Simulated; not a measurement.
# C: one candidate of a structure search, part 3 of 3

Where does this trial cell of C go when cell and atoms are let free?

DFT PBE, scalar-relativistic, plane waves, PAW.

### Step 7. Changed: starting moments, ecutwfc 250 eV, basis.precision f64, eigensolver.kind davidson, spin_polarized true

input.yaml

```yaml
crystal:
  lattice:
    - [1.6844012662, 0.0, 0.0]
    - [0.0, 1.6844012662, 0.0]
    - [0.0, 0.0, 2.0493261705]
  atoms:
    - { symbol: C, position: [0.5, 0.5, 0.0], spin: -1.0 }
basis:
  ecutwfc: "250 eV"
  precision: f64
kpoints:
  mp_grid: { grid: [32, 32, 28] }
hamiltonian:
  xc: pbe
scf:
  occupations: { method: gaussian, width: 0.1 }
  eigensolver: { kind: davidson }
output:
  forces: true
  eigenvalues: true
  stress: true
magnetization:
  spin_polarized: true
```

Launch:

```bash
$ dft run input.yaml --threads 1 --pin off --max-ram 2560MiB --backend cpu --events-out ev --progress --plain --runs-dir out
```

The program printed, shortened:

```text
Warning: basis.ecutwfc = 250 eV is below the records' recommended 420 eV, and the density's cutoff is lower with it unless basis.ecutrho_ratio is high enough to keep the records' density cutoff: compare with a run at a higher cutoff
Warning: RAYON_NUM_THREADS=1 ignored (pool sized by the plan → 1); use --threads N
[...]
Pseudopotentials: kind: paw
Pseudopotential: C, paw, valence charge 4, recommended cutoff 420 eV (normal), C.paw
Functional definition: PBE
[...]
Crystal: 1 atoms, lattice volume = 5.814 Å³
Basis set: ecut = 250 eV, 57 PW (Γ), exchange–correlation on 18×18×24 points (8 copies of the dense FFT grid, shifted against one another)
[...]
WARN: the starting moments were not kept: the SCF closed with an absolute magnetisation of 3.8e-7 μB, where they sum to 1 μB in size (1 site). That is at most 0.1 of that sum. Measured as dr2_m measures the in/out step, that magnetisation stands 1.0e-13 eV from none, at or under the [...]
Spin contamination: 0.0000 ħ² per cell (⟨S²⟩ above its minimum at these occupations)
Per-site moments (μB) at R_I (Å): [(1.2821888833854802e-8, 0.6948155223075001)]
Free energy (F): -247.825734 eV
[...]
E sigma→0 (E₀):  -247.825206 eV
Entropy (-TS):   -0.001056 eV (-1.056 meV/atom)
Fermi energy:    13.697719 eV
[...]
--- Forces (eV/Å), atoms counted from 1 ---
  atom   1  C      0.00000000     0.00000000     0.00000000
[...]
--- Stress (GPa, compression-positive) ---
        2.997901       0.000000       0.000000
        0.000000       2.997901       0.000000
        0.000000       0.000000       6.817550
  P = ⅓ Tr σ = 4.2711 GPa (42.711 kbar)
--- Band table (eV; the first three rows and the last of 4590) ---
  k-point 0 ↑: bands = ["-8.0537", "16.1571", "26.6888", "26.6888", "30.6655", "43.5311", "49.0813"]
[...]
```

Wall time 14 s (1 thread of Arm Neoverse V2, shared host); peak memory 0.34 GiB.

| run | ending | energy change | pressure (GPa) | gap (eV) | force (eV/Å) | cycles | time |
| --- | --- | --- | --- | --- | --- | --- | --- |
| step 6 | converged | 0 | 0.0 | 0.00 | 0.00 | - | 73 s |
| variant | converged | +391.6 meV/atom | 4.3 | 0.00 | 0.00 | 13 | 14 s |

Changing the spin polarisation, cutoff, arithmetic precision and solver moves the energy by +391.6 meV/atom, and the pressure goes from 0.0 to 4.3 GPa. The log warns that the cutoff is under what these potentials recommend, so the shift holds truncation error.

### Step 8. Results

This closing draws on all 3 parts.

| quantity | value |
| --- | --- |
| symmetry at the end (tolerance 0.05 Å) | space group P4/mmm (No. 123) |
| conventional cell | a = 1.684 Å, b = 1.684 Å, c = 2.049 Å, α = 90.00°, β = 90.00°, γ = 90.00° |
| volume | 5.81 Å³/atom |
| energy over the standard state | +2.73 eV/atom |
| gap on the mesh | none (metal) |

**Reading.** The space group P4/mmm (No. 123) is kept, at nearly the size of the first guess. It lies above the element's standard state, so it is metastable at best. No finished test with a distortion of lower symmetry is shown, so the end may be a saddle point. Other magnetic orders were not searched.
